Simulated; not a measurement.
# K3Ru2: one candidate of a structure search, part 3 of 4

The task: take a trial cell of K3Ru2 to zero force and stress.

DFT PBE, scalar-relativistic, plane waves, PAW.

## Step 4: Another rough relaxation

The end of the coarse run is made exact in the group found at a tolerance of 0.06 Å and reduced to its primitive cell.

The input, input.yaml:

```yaml
crystal:
  lattice:
    - [4.045020376, 0.0, 0.0]
    - [-2.022510188, 3.5030904044, 0.0]
    - [0.0, 0.0, 13.7328155906]
  atoms:
    - { symbol: K, position: [0.0, 0.0, 0.0436428374] }
    - { symbol: K, position: [0.6666666667, 0.3333333333, 0.4462586595] }
    - { symbol: K, position: [0.3333333333, 0.6666666667, 0.7455986219] }
    - { symbol: Ru, position: [0.3333333333, 0.6666666667, 0.2406248369] }
    - { symbol: Ru, position: [0.0, 0.0, 0.2733707442] }
basis:
  ecutwfc: 420
kpoints:
  mp_grid: { grid: [6, 6, 2] }
hamiltonian:
  xc: pbe
scf:
  occupations: { method: gaussian, width: 0.1 }
  lower_state_search: "off"
output:
  forces: true
  stress: true
  eigenvalues: true
relax:
  adjacent_minimum: "off"
  f_tol: 0.04
  max_steps: 70
  cell: { stress_tol: 0.4 }
```

Run with:

```sh
dft run input.yaml --threads 1 --pin off --max-ram 2560MiB --backend cpu --events-out ev --progress --plain --runs-dir out
```

What it wrote:

```text
Warning: RAYON_NUM_THREADS=1 ignored (pool sized by the plan → 1); use --threads N
Engine: dft, aarch64-unknown-linux-gnu
Pseudopotentials: kind: paw
Pseudopotential: K, paw, valence charge 9, recommended cutoff 420 eV (normal), K.paw
Pseudopotential: Ru, paw, valence charge 16, recommended cutoff 420 eV (normal), Ru.paw
Functional definition: PBE
  parameter kappa = 0.804
  parameter beta = 0.06672455060314922
  exchange = pbe_x(kappa = kappa, mu = beta*pi^2/3)
  correlation = pbe_c(beta = beta)
Crystal: 5 atoms, lattice volume = 194.595 Å³
Basis set: ecut = 420 eV, 3813 PW (Γ), exchange–correlation on 60×60×192 points (8 copies of the dense FFT grid, shifted against one another)
Bands: 36, of which v1, the nominal top of the filled ones, is band 30 counted from 1 (29 counted from 0)
Symmetry: 6 space group operations
Space group: P3m1 (ITA 156), of the structure as read, at distance tolerance 5.8e-5 Å
k-points: 14 of 72 (time reversal used)
Non-local potential: K, projectors of the file, l = 0: 3, l = 1: 2, l = 2: 2
Non-local potential: Ru, projectors of the file, l = 0: 3, l = 1: 2, l = 2: 2, l = 3: 1
PAW form: soft (Blöchl's): semilocal exchange-correlation on the pseudo side does not see the compensation charge
PAW one-centre angular grid: K, 110 points (default); XC on 64 Gauss nodes
PAW one-centre angular grid: Ru, 590 points (default); XC on 64 Gauss nodes
Initial density: superposition of atomic densities (neutral atoms: chi_scale 0, normalization atom), corrected by the library's trained network
Initial wavefunctions: pseudopotential atomic-orbital guess
Functional: x = pbe(κ = 0.804, μ = 0.2195149727645171), c = pbe(β = 0.06672455060314922)
SCF iter   1: F=—  HF=-16367.708750 eV  |F-HF|=—  |Δ(HF+E_count)|=         —  Δρ=6.84e-3  dr2=1.94e-1  ethr=1.77e-3  ⟨swp⟩=6.2  Hψ=1953  notcnv=0
preconditioner: auto → LDOS  [metal: Δε(μ)=0.027 eV  Ē_g=9.793 eV  σ=0.100 eV  W_gap=0.15  n_scr=38 (ndim 8)  ℏωp=16.2 eV  f_vac=0.027  D(μ)=6.53/eV (n_scr^D=52)  β→1.0]
SCF iter   2: F=—  HF=-16367.683108 eV  |F-HF|=—  |Δ(HF+E_count)|=   2.56e-2  Δρ=4.63e-3  dr2=1.03e-1  ethr=3.28e-4  ⟨swp⟩=2.1  Hψ=840  notcnv=0  defer=13
SCF iter   3: F=—  HF=-16367.673148 eV  |F-HF|=—  |Δ(HF+E_count)|=   9.96e-3  Δρ=8.54e-4  dr2=8.23e-3  ethr=1.75e-4  ⟨swp⟩=2.4  Hψ=684  notcnv=0  defer=13
SCF iter   4: F=—  HF=-16367.672821 eV  |F-HF|=—  |Δ(HF+E_count)|=   3.28e-4  Δρ=4.81e-4  dr2=1.03e-3  ethr=1.40e-5  ⟨swp⟩=1.1  Hψ=491  notcnv=0  defer=13
SCF iter   5: F=—  HF=-16367.672656 eV  |F-HF|=—  |Δ(HF+E_count)|=   1.65e-4  Δρ=8.86e-5  dr2=2.68e-5  ethr=1.75e-6  ⟨swp⟩=2.0  Hψ=600  notcnv=0  defer=13
SCF iter   6: F=—  HF=-16367.672862 eV  |F-HF|=—  |Δ(HF+E_count)|=   2.06e-4  Δρ=5.26e-5  dr2=7.37e-6  ethr=4.54e-8  ⟨swp⟩=2.4  Hψ=826  notcnv=0  defer=13
SCF iter   7: F=—  HF=-16367.672861 eV  |F-HF|=—  |Δ(HF+E_count)|=   1.16e-6  Δρ=1.23e-5  dr2=4.81e-7  ethr=1.25e-8  ⟨swp⟩=2.4  Hψ=784  notcnv=0  defer=13
SCF iter   8: F=-16367.672861 eV  HF=-16367.672861 eV  |F-HF|=7.36e-8  |Δ(HF+E_count)|=   1.42e-7  Δρ=6.07e-6  dr2=9.90e-8  ethr=1.69e-10  ⟨swp⟩=9.1  Hψ=2070  notcnv=0
SCF 1 converged in 8 iterations: F = -16367.672861 eV  dr2 = 9.90e-8
relax step   1: F+E_penalty+E_count = -16367.67286073 eV  Δ(F+E_penalty+E_count) = +0.000e0 eV  max|allowed force component| = 5.651e-2 eV/Å  Δτ_max = 0.0000 Å  P = +0.134 GPa  Ω = 194.595 Å³  (8 SCF iters, dr2 threshold 1.00e-7 eV, accepted)
Crystal: 5 atoms, lattice volume = 195.733 Å³
Basis set: ecut = 420 eV, 3827 PW (Γ), exchange–correlation on 60×60×192 points (8 copies of the dense FFT grid, shifted against one another)
Initial density: handed on by an earlier stage of this run
Initial wavefunctions: those handed on with the density
iter 1 solved again at ethr=1.59e-4 eV; its pass at ethr=3.10e-3 eV (dr2=9.38e-2 eV) is discarded
SCF iter   1: F=—  HF=-16367.684039 eV  |F-HF|=—  |Δ(HF+E_count)|=         —  Δρ=2.44e-3  dr2=9.44e-2  ethr=1.59e-4  ⟨swp⟩=1.0  Hψ=2305  notcnv=0
preconditioner: auto → LDOS  [metal: Δε(μ)=0.049 eV  Ē_g=9.705 eV  σ=0.100 eV  W_gap=0.27  n_scr=38 (ndim 8)  ℏωp=16.1 eV  f_vac=0.041  D(μ)=6.63/eV (n_scr^D=52)  β→1.0]
SCF iter   2: F=—  HF=-16367.680173 eV  |F-HF|=—  |Δ(HF+E_count)|=   3.87e-3  Δρ=1.45e-3  dr2=1.97e-2  ethr=1.59e-4  ⟨swp⟩=1.0  Hψ=504  notcnv=0
SCF iter   3: F=—  HF=-16367.678773 eV  |F-HF|=—  |Δ(HF+E_count)|=   1.40e-3  Δρ=3.84e-4  dr2=1.31e-3  ethr=3.33e-5  ⟨swp⟩=2.0  Hψ=612  notcnv=0
SCF iter   4: F=—  HF=-16367.678645 eV  |F-HF|=—  |Δ(HF+E_count)|=   1.29e-4  Δρ=7.97e-5  dr2=4.51e-5  ethr=2.23e-6  ⟨swp⟩=2.0  Hψ=859  notcnv=0
SCF iter   5: F=—  HF=-16367.678852 eV  |F-HF|=—  |Δ(HF+E_count)|=   2.08e-4  Δρ=3.42e-5  dr2=1.16e-5  ethr=7.64e-8  ⟨swp⟩=2.0  Hψ=676  notcnv=0
SCF iter   6: F=—  HF=-16367.678852 eV  |F-HF|=—  |Δ(HF+E_count)|=   5.86e-7  Δρ=1.17e-5  dr2=1.50e-6  ethr=1.97e-8  ⟨swp⟩=1.5  Hψ=516  notcnv=0
SCF iter   7: F=-16367.678852 eV  HF=-16367.678852 eV  |F-HF|=9.60e-9  |Δ(HF+E_count)|=   1.18e-8  Δρ=3.14e-6  dr2=3.62e-8  ethr=8.47e-10  ⟨swp⟩=5.2  Hψ=1687  notcnv=0
SCF 2 converged in 7 iterations: F = -16367.678852 eV  dr2 = 3.62e-8
relax step   2: F+E_penalty+E_count = -16367.67885183 eV  Δ(F+E_penalty+E_count) = -5.991e-3 eV  max|allowed force component| = 4.049e-2 eV/Å  Δτ_max = 0.0203 Å  P = +0.154 GPa  Ω = 195.733 Å³  energy of the carried Pulay correction = -8.576e-5 eV  (7 SCF iters, dr2 threshold 5.00e-7 eV, accepted)
Crystal: 5 atoms, lattice volume = 201.459 Å³
Basis set: ecut = 420 eV, 3947 PW (Γ), exchange–correlation on 60×60×192 points (8 copies of the dense FFT grid, shifted against one another)
SCF iter   1: F=—  HF=-16367.806439 eV  |F-HF|=—  |Δ(HF+E_count)|=         —  Δρ=1.09e-2  dr2=2.07e0  ethr=3.10e-3  ⟨swp⟩=6.6  Hψ=1950  notcnv=0
preconditioner: auto → LDOS  [insulator: Δε(μ)=0.128 eV  Ē_g=9.782 eV  σ=0.100 eV  W_gap=0.62  n_scr=40 (ndim 8)  ℏωp=15.9 eV  f_vac=0.083  D(μ)=4.85/eV (n_scr^D=38)  ε∞_Penn≈3.6  β→1.0]
SCF iter   2: F=—  HF=-16367.708916 eV  |F-HF|=—  |Δ(HF+E_count)|=   9.75e-2  Δρ=5.26e-3  dr2=2.18e-1  ethr=3.10e-3  ⟨swp⟩=1.3  Hψ=623  notcnv=0  defer=7
SCF iter   3: F=—  HF=-16367.693541 eV  |F-HF|=—  |Δ(HF+E_count)|=   1.54e-2  Δρ=2.05e-3  dr2=5.19e-2  ethr=3.69e-4  ⟨swp⟩=2.1  Hψ=744  notcnv=0  defer=14
SCF iter   4: F=—  HF=-16367.689778 eV  |F-HF|=—  |Δ(HF+E_count)|=   3.76e-3  Δρ=5.86e-4  dr2=4.53e-3  ethr=8.80e-5  ⟨swp⟩=1.9  Hψ=539  notcnv=0  defer=11
SCF iter   5: F=—  HF=-16367.689531 eV  |F-HF|=—  |Δ(HF+E_count)|=   2.47e-4  Δρ=1.54e-4  dr2=1.19e-4  ethr=7.67e-6  ⟨swp⟩=1.3  Hψ=505  notcnv=0  defer=11
SCF iter   6: F=—  HF=-16367.689700 eV  |F-HF|=—  |Δ(HF+E_count)|=   1.69e-4  Δρ=3.40e-5  dr2=5.71e-6  ethr=2.01e-7  ⟨swp⟩=2.1  Hψ=892  notcnv=0  defer=9
SCF iter   7: F=—  HF=-16367.689701 eV  |F-HF|=—  |Δ(HF+E_count)|=   8.86e-7  Δρ=2.37e-5  dr2=2.76e-6  ethr=7.81e-10  ⟨swp⟩=9.7  Hψ=2379  notcnv=0
SCF iter   8: F=-16367.689700 eV  HF=-16367.689700 eV  |F-HF|=3.69e-8  |Δ(HF+E_count)|=   2.38e-7  Δρ=6.36e-6  dr2=1.36e-7  ethr=7.81e-10  ⟨swp⟩=3.0  Hψ=1878  notcnv=0
SCF 3 converged in 8 iterations: F = -16367.689700 eV  dr2 = 1.36e-7
relax step   3: F+E_penalty+E_count = -16367.68970046 eV  Δ(F+E_penalty+E_count) = -1.085e-2 eV  max|allowed force component| = 1.689e-2 eV/Å  Δτ_max = 0.0784 Å  P = +0.035 GPa  Ω = 201.459 Å³  energy of the carried Pulay correction = -5.097e-4 eV  (8 SCF iters, dr2 threshold 4.61e-7 eV, accepted)
Initial wavefunctions: pseudopotential atomic-orbital guess (no wavefunctions were taken with the density)
iter 1 solved again at ethr=7.05e-7 eV; its pass at ethr=3.10e-3 eV (dr2=4.16e-4 eV) is discarded
SCF iter   1: F=—  HF=-16367.689632 eV  |F-HF|=—  |Δ(HF+E_count)|=         —  Δρ=8.29e-5  dr2=1.07e-6  ethr=7.05e-7  ⟨swp⟩=3.1  Hψ=3146  notcnv=0
preconditioner: auto → LDOS  [metal: Δε(μ)=0.003 eV  Ē_g=9.696 eV  σ=0.100 eV  W_gap=0.02  n_scr=40 (ndim 8)  ℏωp=15.9 eV  f_vac=0.074  D(μ)=7.34/eV (n_scr^D=64)  β→1.0]
SCF iter   2: F=—  HF=-16367.690080 eV  |F-HF|=—  |Δ(HF+E_count)|=   4.48e-4  Δρ=7.70e-6  dr2=3.39e-7  ethr=1.82e-9  ⟨swp⟩=2.5  Hψ=935  notcnv=0
SCF iter   3: F=—  HF=-16367.690080 eV  |F-HF|=—  |Δ(HF+E_count)|=   5.07e-8  Δρ=3.00e-6  dr2=6.31e-8  ethr=5.74e-10  ⟨swp⟩=1.7  Hψ=740  notcnv=0
SCF iter   4: F=—  HF=-16367.690080 eV  |F-HF|=—  |Δ(HF+E_count)|=   3.23e-8  Δρ=2.02e-6  dr2=1.50e-8  ethr=1.07e-10  ⟨swp⟩=2.1  Hψ=680  notcnv=0
SCF iter   5: F=-16367.690080 eV  HF=-16367.690080 eV  |F-HF|=1.39e-9  |Δ(HF+E_count)|=   4.16e-9  Δρ=5.06e-7  dr2=1.01e-9  ethr=5.42e-12  ⟨swp⟩=3.7  Hψ=2118  notcnv=0
SCF 4 converged in 5 iterations: F = -16367.690080 eV  dr2 = 1.01e-9
relax step   4: F+E_penalty+E_count = -16367.69007966 eV  Δ(F+E_penalty+E_count) = -3.792e-4 eV  max|allowed force component| = 1.677e-2 eV/Å  Δτ_max = 0.0000 Å  P = +0.036 GPa  Ω = 201.459 Å³  stress off target by 6.45e-2 GPa  SCF on the basis re-selected at this cell (its energy is not comparable with the rows above)  (5 SCF iters)
basis re-selected at this cell: Δ(F+E_penalty+E_count) = -3.792e-4 eV, ΔP = +0.001 GPa vs the last step (what re-selecting the basis moved, of the pressure what is left beyond the Pulay correction that the steps carried, after the strain that the cell walked since its last selection, with what the two solves' SCF thresholds leave and, on support functions, any second-order correction that the steps lacked; it is no measure of the basis error at this ecutwfc). This SCF's stress stands 6.45e-2 GPa from its target on what of the cell is left free (relax.cell.stress_tol is 4.00e-1 GPa) and its largest allowed force component is 1.68e-2 eV/Å (relax.f_tol is 4.00e-2 eV/Å): within both
SCF converged after 5 iterations
Free energy (F): -16367.690080 eV
Harris-Foulkes:  -16367.690080 eV  (|F-HF|=1.39e-9)
Internal energy: -16367.653381 eV  (E = F + TS)
E sigma→0 (E₀):  -16367.671730 eV
Entropy (-TS):   -0.036699 eV (-7.340 meV/atom)
Fermi energy:    5.236846 eV
--- Per-component energies (eV) ---
  E_band       = -988.283892
  E_kinetic    = 1787.946263
  E_local      = -14842.831748  (includes V_loc(G=0)·N_el)
  E_nonlocal   = 729.941501
  E_hartree    = 6418.080329
  E_xc         = -780.954629
  E_vxc        = -965.386122  (∫ρ·V_xc dr)
  E_paw        = -9269.342885  (= ΣΔE_a)
  E_vpaw       = -534.112164  (= ΣTr[D̂ρ^β])
  E_aug_tail   = -0.000386  (compensation charges beyond the density's cutoff)
  E_ewald      = -410.491825
  E_smearing   = -0.036699  (= −TS)
  E_closure    = -0.000000  (closes the sum)
  Σ components = -16367.690080   (vs F -16367.690080, Δ=0.00e0)
--- Forces (eV/Å), atoms counted from 1 ---
  atom   1  K      0.00000000     0.00000000    -0.00995539
  atom   2  K      0.00000000     0.00000000    -0.01284819
  atom   3  K      0.00000000     0.00000000    -0.00102798
  atom   4  Ru     0.00000000     0.00000000     0.00698256
  atom   5  Ru    -0.00000000     0.00000000     0.01674870
  max |Σ_I F_I| component: 1.00e-4 eV/Å
--- Stress (GPa, compression-positive) ---
        0.021300       0.000000      -0.000000
        0.000000       0.021300       0.000000
        0.000000       0.000000       0.064511
  P = ⅓ Tr σ = 0.0357 GPa (0.357 kbar)
--- Band table (eV; the first three rows and the last of 14) ---
  k-point 0: bands = ["-67.3385", "-66.9820", "-37.8010", "-37.8010", "-37.0646", "-36.8734", "-36.7705", "-36.7705", "-27.1632", "-25.9968", "-25.7093", "-10.6337", "-10.5620", "-10.5620", "-9.4792", "-9.4285", "-9.4285", "-9.2307", "-9.1279", "-9.1279", "0.8858", "2.2421", "2.2421", "2.7559", "2.8891", "2.8891", "3.2870", "3.8270", "4.4738", "4.4738", "4.7475", "5.7099", "5.9211", "5.9846", "5.9846", "8.2081"]
  k-point 1: bands = ["-67.3385", "-66.9820", "-37.8010", "-37.8010", "-37.0646", "-36.8734", "-36.7705", "-36.7705", "-27.1632", "-25.9968", "-25.7093", "-10.6337", "-10.5620", "-10.5620", "-9.4792", "-9.4285", "-9.4285", "-9.2307", "-9.1279", "-9.1279", "0.8873", "2.2421", "2.2421", "2.8795", "2.8891", "2.8891", "2.9751", "4.4506", "4.4738", "4.4738", "4.6419", "4.8218", "5.9846", "5.9846", "6.9089", "7.4994"]
  k-point 2: bands = ["-67.3179", "-67.0034", "-37.8248", "-37.7615", "-37.0436", "-36.9435", "-36.7610", "-36.7442", "-27.1584", "-25.9919", "-25.7043", "-10.6249", "-10.6192", "-10.5749", "-9.4873", "-9.4694", "-9.4417", "-9.2205", "-9.1886", "-9.1415", "1.2623", "1.8985", "2.0219", "2.8079", "3.0594", "3.1747", "3.5707", "3.9350", "4.3769", "4.5577", "4.7906", "5.6965", "6.1720", "6.2397", "6.5565", "8.4896"]
  k-point 13: bands = ["-67.1738", "-67.1506", "-37.9372", "-37.3718", "-37.3647", "-36.8940", "-36.8793", "-36.6236", "-27.1415", "-25.9746", "-25.6868", "-10.7169", "-10.7168", "-10.5943", "-9.5891", "-9.5862", "-9.4351", "-9.2937", "-9.2907", "-9.1846", "0.7513", "2.3007", "2.3895", "2.4011", "3.2677", "3.3351", "4.7920", "4.8183", "5.5371", "6.6092", "6.6271", "6.9136", "6.9790", "7.0916", "7.1786", "7.4458"]
--- Relaxed structure (3 steps of the walk, 3 accepted, 1 SCFs on fresh bases) ---
  F+E_penalty+E_count = -16367.69007966 eV   max|allowed force component| = 1.677e-2 eV/Å   (the final SCF, on the basis selected at the relaxed cell)
  cell:  # Å, volume = 201.4593 Å³
    - [4.039465172277829, 8.962435801591723e-33, 1.9057571618976732e-17]
    - [-2.0197325861389146, 3.4982794568950846, -9.528785809488366e-18]
    - [6.47003209680783e-17, -1.582225122898194e-32, 14.256367951736163]
  atoms:
    - { symbol: K, position: [-1.1677139398950165e-17, -2.368475786026405e-17, 0.05082487169309906] }
    - { symbol: K, position: [0.6666666666666667, 0.33333333333333326, 0.43968956402633785] }
    - { symbol: K, position: [0.33333333333333326, 0.6666666666666665, 0.7476508688021546] }
    - { symbol: Ru, position: [0.33333333333333326, 0.6666666666666665, 0.23979992664979563] }
    - { symbol: Ru, position: [-1.5603916108419107e-17, -2.368475786026405e-17, 0.2715304687286126] }
```

It took 56 s on 1 thread of Arm Neoverse N1, shared host; peak memory 0.41 GiB.

Step by step:

| step | E - E(step 1) (eV/cell) | largest force component (eV/Å) | pressure (GPa) | volume (Å³) |
| --- | --- | --- | --- | --- |
| 1 | 0.0000 | 0.0565 | 0.13 | 194.59 |
| 2 | -0.0060 | 0.0405 | 0.15 | 195.73 |
| 3 | -0.0168 | 0.0169 | 0.03 | 201.46 |
| 4 | -0.0172 | 0.0168 | 0.04 | 201.46 |

Step 1 is the start. Step 4 repeats the geometry before it on a plane-wave basis chosen anew for that cell, so its energy need not be comparable with the rows above.

|  | before | after | change |
| --- | --- | --- | --- |
| a (Å) | 4.045 | 4.039 | -0.1 % |
| b (Å) | 4.045 | 4.039 | -0.1 % |
| c (Å) | 13.733 | 14.256 | +3.8 % |
| volume (Å³/atom) | 38.92 | 40.29 | +3.5 % |
| shortest distance (Å) | 2.378 | 2.376 | -0.1 % |
| space group (0.01 Å) | P3m1 | P3m1 | same |

Forces and stress were held to the start's 6 operations: a distortion of lower symmetry was not tested.

## Step 5: Spin check on a coarse mesh

The input, input.yaml:

```yaml
crystal:
  lattice:
    - [4.0394651723, 0.0, 0.0]
    - [-2.0197325861, 3.4982794569, 0.0]
    - [0.0, 0.0, 14.2563679517]
  atoms:
    - { symbol: K, position: [0.0, 0.0, 0.0508248717] }
    - { symbol: K, position: [0.6666666667, 0.3333333333, 0.439689564] }
    - { symbol: K, position: [0.3333333333, 0.6666666667, 0.7476508688] }
    - { symbol: Ru, position: [0.3333333333, 0.6666666667, 0.2397999266], spin: 1.0 }
    - { symbol: Ru, position: [0.0, 0.0, 0.2715304687], spin: 1.0 }
basis:
  ecutwfc: 420
kpoints:
  mp_grid: { grid: [6, 6, 2] }
hamiltonian:
  xc: pbe
scf:
  occupations: { method: gaussian, width: 0.1 }
  lower_state_search: "off"
output:
  forces: true
  stress: true
  eigenvalues: true
  populations: true
magnetization:
  spin_polarized: true
```

Run with:

```sh
dft run input.yaml --threads 1 --pin off --max-ram 2560MiB --backend cpu --events-out ev --progress --plain --runs-dir out
```

What it wrote, shortened:

```text
[...]
SCF converged after 24 iterations
Magnetization: 0.0079 μB (29.5040 up, 29.4960 down)
Absolute magnetization: 0.0082 μB (∫|ρ↑−ρ↓|, with the PAW one-centre terms)
Spin contamination: 0.0000 ħ² per cell (⟨S²⟩ above its minimum at these occupations)
[...]
        0.000000       0.021293       0.000000
        0.000000       0.000000       0.064564
  P = ⅓ Tr σ = 0.0357 GPa (0.357 kbar)
--- Band table (eV; the first three rows and the last of 28) ---
[...]
--- Löwdin populations: 5 sites ---
  site symbol       q [e]    m [muB]
     0      K      8.6198     0.0002
     1      K      8.6202    -0.0000
     2      K      8.9065    -0.0000
     3     Ru     16.2626     0.0038
     4     Ru     16.2624     0.0038
  spilling = 0.005568 (of n_electrons = 59.000000)
```

Run time: 86 s. Hardware: 1 thread of Arm Neoverse N1, shared host; peak memory 0.47 GiB.

Per atom:

| atom | Löwdin electrons |
| --- | --- |
| K1 | 8.62 |
| K2 | 8.62 |
| K3 | 8.91 |
| Ru4 | 16.26 |
| Ru5 | 16.26 |

The Löwdin counts miss 0.33 of the 59 electrons, which the atomic orbitals do not span, so they are no charges.

The same cell is solved with trial moments on Ru. The largest site moment that stays is 0.00 μB and the cell's total 0.01 μB. The workflow keeps spin only above 0.25 μB on a site, so the next run goes without spin.

(Part 3 of 4 ends here.)
